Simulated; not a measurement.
**CH4FNSiSn: energies of removing a hydrogen**

Aim: energies of removing a hydrogen, for CH4FNSiSn, run from a script.

Computed with an electronic-structure code, driven from Python. Level of theory: PBE/def2-SVPD.

### Step 1. The structure

Bond lengths: F1–Si2 1.622 Å, Si2–C3 1.871 Å, C3–N4 1.309 Å, Si2–Sn5 2.242 Å, N4–Sn5 2.126 Å, Si2–H6 1.479 Å, C3–H7 1.110 Å, Sn5–H8 1.712 Å, Sn5–H9 1.802 Å. Angles (14 of 16 angles, heavy atoms first): F1–Si2–C3 110.4°, F1–Si2–Sn5 113.2°, C3–Si2–Sn5 81.0°, Si2–C3–N4 99.4°, C3–N4–Sn5 100.1°, Si2–Sn5–N4 68.2°, F1–Si2–H6 115.5°, C3–Si2–H6 115.4°, Sn5–Si2–H6 116.8°, Si2–C3–H7 126.5°, N4–C3–H7 127.5°, Si2–Sn5–H8 111.8°, Si2–Sn5–H9 114.5°, N4–Sn5–H8 113.5°.

No structure file is read: the coordinates are typed or built in the script.

### Step 2. Script

bde_ch4fnsisn.py

```python
'''Cost of removing each kind of hydrogen from CH4FNSiSn, fragments frozen.'''

import dft as az


def energy(molecule, charge=0, unpaired=0):
    calc = molecule.calculation().basis(gaussian='def2-SVPD').functional('pbe')
    if charge:
        calc = calc.charge(charge)
    if unpaired:
        calc = calc.spin('collinear', total=unpaired)
    return calc.run(threads=1).report['free_energy_ev']

GEOMETRY = '''
F    -0.64970    2.10730   -0.67760
Si    0.25090    0.98930    0.07740
C     0.90040   -0.26220   -1.15260
N     0.74300   -1.35470   -0.44920
Sn   -0.93190   -0.79830    0.73600
H     1.24990    1.51590    1.03250
H     1.64750   -0.07550   -1.95210
H    -2.42390   -0.91410   -0.09470
H    -0.69780   -1.25410    2.46320
'''

def without(molecule, index):
    rest = az.Crystal.molecule()
    for i, site in enumerate(molecule.cartesian_sites):
        if i != index:
            rest = rest.atom(site.symbol, site.position_ang)
    return rest

geometry = az.Crystal.molecule()
for line in GEOMETRY.strip().splitlines():
    symbol, *xyz = line.split()
    geometry = geometry.atom(symbol, [float(v) for v in xyz])

whole = energy(geometry, 0)
hydrogen = energy(az.Crystal.molecule().atom('H', (0, 0, 0)), 0, 1)
print(f'E(molecule) = {whole:.5f} eV, E(H) = {hydrogen:.5f} eV')
for index in [5, 6, 8]:
    radical = energy(without(geometry, index), 0, 1)
    print(f'H{index}: homolysis {(radical + hydrogen - whole):.3f} eV')
    anion = energy(without(geometry, index), -1)
    print(f'H{index}: loss of a proton {(anion - whole):.3f} eV')
```

### Step 3. What the engine is handed

The package turns the script's settings into the engine's input (first run):

```yaml
crystal:
  periodic: [false, false, false]
  atoms:
    - { symbol: F, position_ang: [-0.6497, 2.1073, -0.6776] }
    - { symbol: Si, position_ang: [0.2509, 0.9893, 0.0774] }
    - { symbol: C, position_ang: [0.9004, -0.2622, -1.1526] }
    - { symbol: "N", position_ang: [0.743, -1.3547, -0.4492] }
    - { symbol: Sn, position_ang: [-0.9319, -0.7983, 0.736] }
    - { symbol: H, position_ang: [1.2499, 1.5159, 1.0325] }
    - { symbol: H, position_ang: [1.6475, -0.0755, -1.9521] }
    - { symbol: H, position_ang: [-2.4239, -0.9141, -0.0947] }
    - { symbol: H, position_ang: [-0.6978, -1.2541, 2.4632] }
basis:
  gaussian:
    orbitals: def2-SVPD
hamiltonian:
  xc: pbe
```

### Step 4. The run

Started as:

```bash
$ python bde_ch4fnsisn.py
```

The program printed:

```text
E(molecule) = -19000.43938 eV, E(H) = -13.56840 eV
H5: homolysis 3.386 eV
H5: loss of a proton 15.519 eV
H6: homolysis 3.879 eV
H6: loss of a proton 16.423 eV
H8: homolysis 2.928 eV
H8: loss of a proton 14.938 eV
```

Wall time 58 s (1 thread of Arm Neoverse V1, shared host); peak memory 0.28 GiB.

### Step 5. Inputs of later runs

The engine's inputs for some of the other runs:

Run 2, against run 1:

```diff
@@ -4,9 +4 @@
-    - { symbol: F, position_ang: [-0.6497, 2.1073, -0.6776] }
-    - { symbol: Si, position_ang: [0.2509, 0.9893, 0.0774] }
-    - { symbol: C, position_ang: [0.9004, -0.2622, -1.1526] }
-    - { symbol: "N", position_ang: [0.743, -1.3547, -0.4492] }
-    - { symbol: Sn, position_ang: [-0.9319, -0.7983, 0.736] }
-    - { symbol: H, position_ang: [1.2499, 1.5159, 1.0325] }
-    - { symbol: H, position_ang: [1.6475, -0.0755, -1.9521] }
-    - { symbol: H, position_ang: [-2.4239, -0.9141, -0.0947] }
-    - { symbol: H, position_ang: [-0.6978, -1.2541, 2.4632] }
+    - { symbol: H, position_ang: [0.0, 0.0, 0.0] }
@@ -17,0 +10,3 @@
+magnetization:
+  spin_polarized: true
+  initial_magnetization: 1.0
```

Run 4, against run 1:

```diff
@@ -9 +8,0 @@
-    - { symbol: H, position_ang: [1.2499, 1.5159, 1.0325] }
@@ -17,0 +17 @@
+total_charge: -1.0
```

Run 8, against run 1:

```diff
@@ -12 +11,0 @@
-    - { symbol: H, position_ang: [-0.6978, -1.2541, 2.4632] }
@@ -17,0 +17 @@
+total_charge: -1.0
```

### Step 6. What the script built

Run 8 starts from these 8 atoms:

```xyz
8

F    -0.650    2.107   -0.678
Si    0.251    0.989    0.077
C     0.900   -0.262   -1.153
N     0.743   -1.355   -0.449
Sn   -0.932   -0.798    0.736
H     1.250    1.516    1.032
H     1.647   -0.075   -1.952
H    -2.424   -0.914   -0.095
```

### Step 7. The engine's runs

The 8 runs, in the order started:

```tsv
run	system	unpaired or total moment	energy (eV)	<S²>	SCF cycles	CPU time (s)
1	CH4FNSiSn	not set	-19000.4394	0.00	20	5.9
2	H	1	-13.5684	0.75	6	0.04
3	CH3FNSiSn	1	-18983.4849	0.76	27	12
4	CH3FNSiSn, charge -1	not set	-18984.9203	0.00	24	6.2
5	CH3FNSiSn	1	-18982.9923	0.75	22	10
6	CH3FNSiSn, charge -1	not set	-18984.0159	0.00	26	6.6
7	CH3FNSiSn	1	-18983.9426	0.75	27	12
8	CH3FNSiSn, charge -1	not set	-18985.5012	0.00	23	6
```

Totals carry meaning only in balanced differences at one level of theory.

### Step 8. Outcome

| quantity | value |
| --- | --- |
| weakest bond to hydrogen among those tried (homolysis) | H8 (counted from 0), 2.928 eV |
| easiest loss of a proton among those tried | H8, 14.938 eV |
| runs compared | 8 |

**Reading.** The fragments aren't relaxed and zero-point energy is left out, so these aren't bond dissociation enthalpies. Losing a bare proton in the gas phase costs far more than homolysis, as charges must be parted. All 8 runs converged (6 to 27 cycles). What to keep in mind:
- The geometry is a force-field or estimated start, not a minimum of this method, and the basis set is short of its limit. All parts are taken at fixed geometry, without zero-point energy.
- def2 sets replace the cores of elements past krypton by effective core potentials.
- The spin-orbit lowering of heavy atoms is left out.
